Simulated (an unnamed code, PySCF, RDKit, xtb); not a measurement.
# Solving SnHSeO+, step by step, part 2 of 2

Only the formula SnHSeO+ is given (charge +1). Aim: find the structure of lowest free energy at 298.15 K, then its properties.

xtb, the unnamed code and PySCF; isolated molecules. Earlier steps stand in the parts before.

## (13) Frequencies after a tight-binding relaxation (GFN2-xTB)

File start.xyz:

```xyz
4
c797
O     -0.414184     0.122895    -0.896237
Se     0.391922     1.666636    -0.129152
Sn     1.588951    -0.526876    -0.068557
H     -1.241839    -0.079794    -0.433994
```

On the command line:

```console
$ xtb start.xyz --gfn 2 --ohess tight --chrg 1
```

Standard output (excerpt; [...] marks lines left out):

```text
* xtb version 6.7.1
[...]
          :  # basis functions                  25          :
[...]
          :  # electrons                        16          :
[...]
          :  Hamiltonian                  GFN2-xTB          :
[...]
          :  net charge                          1          :
          :  unpaired electrons                  0          :
[...]
   *** convergence criteria satisfied after 25 iterations ***
[...]
   *** GEOMETRY OPTIMIZATION CONVERGED AFTER 18 ITERATIONS ***
[...]
   *** convergence criteria satisfied after 3 iterations ***
[...]
         ::                     SUMMARY                     ::
         :::::::::::::::::::::::::::::::::::::::::::::::::::::
         :: total energy              -9.468307618598 Eh    ::
         :: gradient norm              0.000280636822 Eh/a0 ::
         :: HOMO-LUMO gap              2.117576429850 eV    ::
         ::.................................................::
         :: SCC energy                -9.486939907547 Eh    ::
         :: -> isotropic ES            0.067351562585 Eh    ::
         :: -> anisotropic ES         -0.013056061348 Eh    ::
         :: -> anisotropic XC         -0.000923985809 Eh    ::
         :: -> dispersion             -0.002416337197 Eh    ::
         :: repulsion energy           0.018632288949 Eh    ::
         :: add. restraining           0.000000000000 Eh    ::
         :: total charge               1.000000000000 e     ::
         :::::::::::::::::::::::::::::::::::::::::::::::::::::
[...]
         8        2.0000           -0.5655611             -15.3897 (HOMO)
         9                         -0.4877416             -13.2721 (LUMO)
[...]
     #   Z          covCN         q      C6AA      α(0)
     1   8 O        2.278    -0.451    21.802     6.306
     2  34 Se       1.676     0.390   222.791    26.014
     3  50 Sn       1.563     0.671   428.678    44.593
     4   1 H        0.805     0.390     0.504     1.115
[...]
molecular dipole:
                 x           y           z       tot (Debye)
 q only:        1.868       0.742      -0.344
   full:        3.017      -1.422      -0.406       8.540
molecular quadrupole (traceless):
[...]
          | TOTAL ENERGY               -9.468307618585 Eh   |
          | TOTAL ENTHALPY             -9.450216502221 Eh   |
          | TOTAL FREE ENERGY          -9.486334113431 Eh   |
          | GRADIENT NORM               0.000280638637 Eh/α |
[...]
```

## (14) Electronic excitations (TD-B3LYP/def2-SVPD)

An in-house driver calls PySCF's response routines at TD-B3LYP/def2-SVPD; it has no typed input.

Standard output:

```text
coarse grid: 23016 points
cycle   1  E = -2688.0939761203  dE = -2.015e+01  |g| = 3.027e+00  |ddm| = 9.537e+00
cycle   2  E = -2626.5213321406  dE =  6.157e+01  |g| = 9.113e+00  |ddm| = 1.395e+01
cycle   3  E = -2691.0411734895  dE = -6.452e+01  |g| = 8.057e-01  |ddm| = 1.111e+01
cycle   4  E = -2690.0662224440  dE =  9.750e-01  |g| = 1.555e+00  |ddm| = 3.362e+00
cycle   5  E = -2691.1878973505  dE = -1.122e+00  |g| = 1.264e-01  |ddm| = 2.269e+00
cycle   6  E = -2691.1834153164  dE =  4.482e-03  |g| = 1.958e-01  |ddm| = 3.354e-01
cycle   7  E = -2691.1915614789  dE = -8.146e-03  |g| = 3.301e-02  |ddm| = 1.911e-01
cycle   8  E = -2691.1918939293  dE = -3.325e-04  |g| = 3.839e-03  |ddm| = 4.420e-02
cycle   9  E = -2691.1919006877  dE = -6.758e-06  |g| = 1.557e-03  |ddm| = 9.054e-03
final grid: 43704 points
cycle  10  E = -2691.1919148029  dE =  1.973e-07  |g| = 1.723e-03  |ddm| = 5.092e-03
cycle  11  E = -2691.1919134020  dE =  1.401e-06  |g| = 2.738e-03  |ddm| = 6.589e-03
cycle  12  E = -2691.1919158493  dE = -2.447e-06  |g| = 6.166e-04  |ddm| = 4.168e-03
cycle  13  E = -2691.1919159356  dE = -8.632e-08  |g| = 8.986e-05  |ddm| = 6.905e-04
cycle  14  E = -2691.1919159376  dE = -1.969e-09  |g| = 1.616e-05  |ddm| = 1.245e-04
cycle  15  E = -2691.1919159377  dE = -8.913e-11  |g| = 2.509e-06  |ddm| = 2.874e-05
converged SCF energy = -2691.1919159377

Static polarisability (au): isotropic 60.863, principal 45.416 51.111 86.063

Singlet excitations
state   eV       nm        f      main configurations
  1   2.9805    416.0   0.00378   H->L+1 0.70, H->L 0.20
  2   3.0692    404.0   0.01172   H->L 0.66, H->L+1 0.26
  3   3.5269    351.5   0.00894   H-1->L 0.91
  4   3.7599    329.8   0.00307   H->L+2 0.91
  5   3.8791    319.6   0.00374   H-1->L+1 0.97
  6   5.1405    241.2   0.08601   H-1->L+2 0.78
  7   5.7528    215.5   0.00860   H->L+3 0.96
  8   6.1731    200.8   0.04325   H-2->L 0.89

Triplet excitations (Tamm-Dancoff, eV): 2.2654 2.3418 2.9405
```

The roots found:

| excited state | energy (eV) | strength |
| --- | --- | --- |
| 1 | 2.981 | 0.0038 |
| 2 | 3.069 | 0.0117 |
| 3 | 3.527 | 0.0089 |
| 4 | 3.760 | 0.0031 |
| 5 | 3.879 | 0.0037 |
| 6 | 5.141 | 0.0860 |
| 7 | 5.753 | 0.0086 |
| 8 | 6.173 | 0.0432 |

## (15) One electron fewer at the same geometry (PBE0/def2-TZVPD)

File input.yaml:

```yaml
crystal:
  periodic: [false, false, false]
  atoms:
    - symbol: O
      position_ang: [-0.414184, 0.122895, -0.896237]
    - symbol: Se
      position_ang: [0.391922, 1.666636, -0.129152]
    - symbol: Sn
      position_ang: [1.588951, -0.526876, -0.068557]
    - symbol: H
      position_ang: [-1.241839, -0.079794, -0.433994]
basis:
  gaussian:
    orbitals: def2-TZVPD
total_charge: 2
magnetization:
  spin_polarized: true
  initial_magnetization: 1
hamiltonian:
  xc: pbe0
```

On the command line:

```console
$ dft run input.yaml --threads 2 --pin off --max-ram 4350MiB --events-out events.jsonl --progress --plain --runs-dir runs
```

Standard output:

```text
Warning: RAYON_NUM_THREADS=2 ignored (pool sized by the plan → 2); use --threads N
Functional definition: PBE0
  name "PBE0"
  parameter a = 0.25
  parameter kappa = 0.804
  parameter beta = 0.06672455060314922
  exchange = (1 - a)*pbe_x(kappa = kappa, mu = beta*pi^2/3) + a*exact_x
  correlation = pbe_c(beta = beta)
1176 factors; their error is unknown
mean field evaluation 1: about -73175.5638 eV, gradient 9.8e1 eV
mean field evaluation 2: about -72913.5713 eV, gradient 1.7e2 eV
mean field evaluation 4: about -73212.4576 eV, gradient 1.7e1 eV
mean field evaluation 8: about -73213.8332 eV, gradient 1.8e0 eV
mean field evaluation 16: about -73214.4493 eV, gradient 2.8e-1 eV
mean field evaluation 32: about -73214.3374 eV, gradient 1.3e0 eV
mean field -73214.44959570 eV, -2690.5813961057 hartree, gradient 1.6e-5 eV, S^2 0.755055; 2 other end points of the search recorded, 0 dependent functions left out
reference -73214.44962987 eV, -2690.5813973613 hartree; 32, 31 occupied and 130, 131 virtual orbitals, 1176 factors
Total energy: -73214.44962987 eV, -2690.5813973613 hartree
```

It took 13 s on 2 threads of Intel Xeon at 2.50GHz (Skylake/Cascade Lake), shared host; peak memory 0.55 GiB.

Difference from the parent: 14.47 eV.

## (16) One electron more at the same geometry (PBE0/def2-TZVPD)

File input.yaml:

```yaml
crystal:
  periodic: [false, false, false]
  atoms:
    - {symbol: O, position_ang: [-0.414184, 0.122895, -0.896237]}
    - {symbol: Se, position_ang: [0.391922, 1.666636, -0.129152]}
    - {symbol: Sn, position_ang: [1.588951, -0.526876, -0.068557]}
    - {symbol: H, position_ang: [-1.241839, -0.079794, -0.433994]}
basis:
  gaussian:
    orbitals: def2-TZVPD
magnetization:
  spin_polarized: true
  initial_magnetization: 1
hamiltonian:
  xc: pbe0
scf:
  lower_state_search: "off"
```

On the command line:

```console
$ dft run input.yaml --threads 2 --pin off --max-ram 4350MiB --events-out events.jsonl --progress --plain --runs-dir runs
```

Standard output (excerpt; [...] marks lines left out):

```text
Warning: RAYON_NUM_THREADS=2 ignored (pool sized by the plan → 2); use --threads N
Functional definition: PBE0
  name "PBE0"
[...]
1176 factors; their error is unknown
[...]
mean field -73235.24171239 eV, -2691.3454923005 hartree, gradient 2.5e-6 eV, S^2 0.754547; 0 other end points of the search recorded, 0 dependent functions left out
reference -73235.24174943 eV, -2691.3454936618 hartree; 33, 32 occupied and 129, 130 virtual orbitals, 1176 factors
Total energy: -73235.24174943 eV, -2691.3454936618 hartree
Checks for a lower state left out: stability, starts, cluster_reference, orbital_swaps, neighbouring_geometries, increment
```

Run time: 12 s. Hardware: 2 threads of Intel Xeon at 2.50GHz (Skylake/Cascade Lake), shared host; peak memory 0.56 GiB.

Parent less the species with the added electron: 6.32 eV.

## (17) The triplet at the same geometry (PBE0/def2-TZVPD)

File input.yaml:

```yaml
crystal:
  periodic: [false, false, false]
  atoms:
    - symbol: O
      position_ang: [-0.414184, 0.122895, -0.896237]
    - symbol: Se
      position_ang: [0.391922, 1.666636, -0.129152]
    - symbol: Sn
      position_ang: [1.588951, -0.526876, -0.068557]
    - symbol: H
      position_ang: [-1.241839, -0.079794, -0.433994]
basis:
  gaussian: {orbitals: def2-TZVPD}
hamiltonian: {xc: pbe0}
total_charge: 1
magnetization: {spin_polarized: true, initial_magnetization: 2}
```

On the command line:

```console
$ dft run input.yaml --threads 2 --pin off --max-ram 4350MiB --events-out events.jsonl --progress --plain --runs-dir runs
```

Standard output:

```text
Warning: RAYON_NUM_THREADS=2 ignored (pool sized by the plan → 2); use --threads N
Functional definition: PBE0
  name "PBE0"
  parameter a = 0.25
  parameter kappa = 0.804
  parameter beta = 0.06672455060314922
  exchange = (1 - a)*pbe_x(kappa = kappa, mu = beta*pi^2/3) + a*exact_x
  correlation = pbe_c(beta = beta)
1176 factors; their error is unknown
mean field evaluation 1: about -73203.9239 eV, gradient 7.4e1 eV
mean field evaluation 2: about -72967.8991 eV, gradient 1.7e2 eV
mean field evaluation 4: about -73224.5453 eV, gradient 1.5e1 eV
mean field evaluation 8: about -73226.0329 eV, gradient 1.2e0 eV
mean field evaluation 16: about -73226.5638 eV, gradient 4.9e-2 eV
mean field evaluation 32: about -73226.5685 eV, gradient 2.0e-5 eV
mean field evaluation 64: about -73226.5492 eV, gradient 3.8e-1 eV
mean field -73226.56849047 eV, -2691.0267572739 hartree, gradient 6.5e-6 eV, S^2 2.011010; 7 other end points of the search recorded, 0 dependent functions left out
reference -73226.56853563 eV, -2691.0267589336 hartree; 33, 31 occupied and 129, 131 virtual orbitals, 1176 factors
Total energy: -73226.56853563 eV, -2691.0267589336 hartree
```

It took 54 s on 2 threads of Intel Xeon at 2.50GHz (Skylake/Cascade Lake), shared host; peak memory 0.82 GiB.

It lies 2.35 eV above the singlet.

## (18) Stability of the closed-shell solution (PBE0/def2-SVP)

File input.xyz:

```xyz
4
HOSeSn
O     -0.414184     0.122895    -0.896237
Se     0.391922     1.666636    -0.129152
Sn     1.588951    -0.526876    -0.068557
H     -1.241839    -0.079794    -0.433994
```

File run.py:

```python
from pyscf import gto, dft

mol = gto.M(
    atom='input.xyz',
    basis='def2-svp',
    charge=1,
    ecp={'Sn': 'def2-svp'},
    max_memory=3100,
    spin=0,
    verbose=3,
)

mf = dft.RKS(mol, xc='pbe0')
mf = mf.density_fit(auxbasis='def2-universal-jkfit')
mf.max_cycle = 100
mf.grids.level = 3
mf.kernel()
if not mf.converged:
    mf = mf.newton().run(mf.mo_coeff, mf.mo_occ)

energy = mf.e_tot
print('Final energy', energy)
mo_i, mo_e, stable_i, stable_e = mf.stability(internal=True, external=True, return_status=True)
print('stable: internal', stable_i, 'external', stable_e)
```

On the command line:

```console
$ OMP_NUM_THREADS=2 python run.py
```

Standard output:

```text
converged SCF energy = -2690.71406567604
Final energy -2690.7140656760403
<class 'pyscf.df.df_jk.DFRKS'> wavefunction is stable in the internal stability analysis
<class 'pyscf.df.df_jk.DFRKS'> wavefunction is stable in the real -> complex stability analysis
<class 'pyscf.df.df_jk.DFRKS'> wavefunction is stable in the RHF/RKS -> UHF/UKS stability analysis
stable: internal True external True
```

## (19) Summary of results

What follows sums up all 2 parts.

```
                                                    quantity                                                                   value
                                      lowest structure found                                           [OH]1[Se][Sn]1 ‡, singlet, C1
                                               next finalist                     [O]1[SeH][Sn]1 ‡, singlet, 6.4 kcal/mol higher in G
                   share at equilibrium, among the finalists                                                                 100.0 %
                                                      funnel  26 starts, 8 minima at GFN2-xTB, 8 screening runs, 3 relaxed, 3 ranked
harmonic wavenumbers, lowest and highest (PBE0-D4/def2-TZVP)                                                       247 and 3765 cm⁻¹
                         rotational constants, same geometry                                           0.3819, 0.05568, 0.04876 cm⁻¹
                               HOMO energy (PBE0/def2-TZVPD)                                                               -12.35 eV
                               LUMO energy (PBE0/def2-TZVPD)                                                                -8.21 eV
                             HOMO–LUMO gap (PBE0/def2-TZVPD)                                                                 4.14 eV
                      lowest excitation (TD-B3LYP/def2-SVPD)                                                     2.98 eV (f = 0.004)
                strongest of the states computed, same level                                                     5.14 eV (f = 0.086)
         lowest triplet excitation, same level, Tamm-Dancoff                                                                 2.27 eV
                                  vertical ionisation energy                                                                14.47 eV
              vertical recombination energy (electron added)                                                                 6.32 eV
                               vertical triplet less singlet                                                                +2.35 eV
```

What this shows: The search ends on `[OH]1[Se][Sn]1` ‡. Among the finalists first place is clear (6.4 kcal/mol); structures outside the list aren't covered. GFN2-xTB, HF/STO-3G, r2SCAN-D4/def2-SVP, PBE0-D4/def2-TZVP, HF/def2-TZVPP and MP2/def2-TZVPP already put its bonding pattern lowest among the structures in one piece. A large T1 diagnostic among the finalists warns that one reference determinant may not suffice. It concerns: the finalist [SeH][O+]=[Sn] (singlet). Spin-orbit coupling, which matters for elements this heavy, is left out. Lowest found is not proven lowest: the search is finite, and each finalist counts with one conformer.

‡ marks the bonded skeleton alone, with all bonds drawn single: no Lewis structure was assigned that passes a check against the bond lengths.
